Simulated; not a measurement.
# RhPb: the cost of one run

Program: an electronic-structure code. Level of theory: DFT PBE, scalar-relativistic, plane waves, PAW. These are calculated values, not measurements.

## (1) The structure to begin with

Symmetry: Fd-3m, No. 227, cubic system. The conventional cell has a = 6.994 Å, b = 6.994 Å, c = 6.994 Å, α = 90.00°, β = 90.00°, γ = 90.00°. Rh (site symmetry -43m) is surrounded by 4 Rh at 3.03 Å and 4 Pb at 3.03 Å. Pb (site symmetry -43m) is surrounded by 4 Rh at 3.03 Å and 4 Pb at 3.03 Å.

Coordinates:

```cif
data_structure
_symmetry_space_group_name_H-M 'P 1'
_symmetry_Int_Tables_number 1
_cell_length_a 4.9457
_cell_length_b 4.9457
_cell_length_c 4.9457
_cell_angle_alpha 60.000
_cell_angle_beta 60.000
_cell_angle_gamma 60.000
_cell_volume 85.54
loop_
_atom_site_label
_atom_site_type_symbol
_atom_site_fract_x
_atom_site_fract_y
_atom_site_fract_z
_atom_site_occupancy
Rh1 Rh 0.50000 0.50000 0.50000 1
Rh2 Rh 0.75000 0.75000 0.75000 1
Pb1 Pb 0.00000 0.00000 0.00000 1
Pb2 Pb 0.25000 0.25000 0.25000 1
```

This is candidate A: NaTl (B32) type (Fd-3m, No. 227).

(A quick probe on a coarse mesh, which set the mesh and smearing, is not shown.)

## (3) Coarse relaxation (candidate A)

input.yaml

```yaml
crystal:
  lattice:
    - [0.0, 3.4971481585, 3.4971481585]
    - [3.4971481585, 0.0, 3.4971481585]
    - [3.4971481585, 3.4971481585, 0.0]
  atoms:
    - { symbol: Rh, position: [0.5, 0.5, 0.5] }
    - { symbol: Rh, position: [0.75, 0.75, 0.75] }
    - { symbol: Pb, position: [0.0, 0.0, 0.0] }
    - { symbol: Pb, position: [0.25, 0.25, 0.25] }
basis:
  ecutwfc: 420
kpoints:
  mp_grid: { grid: [4, 4, 4] }
hamiltonian:
  xc: pbe
scf:
  occupations: { method: gaussian, width: 0.1 }
  lower_state_search: "off"
output:
  forces: true
  stress: true
  eigenvalues: true
relax:
  adjacent_minimum: "off"
  f_tol: 0.04
  max_steps: 70
  cell: { stress_tol: 0.4 }
```

Launch:

```console
dft run input.yaml --threads 1 --pin off --max-ram 2560MiB --backend cpu --events-out ev --progress --plain --runs-dir out
```

What time and memory should one allow on 1 thread of Intel Xeon 6975P-C (Granite Rapids), shared host?

About 5.1 s, with a peak of 0.39 GiB.
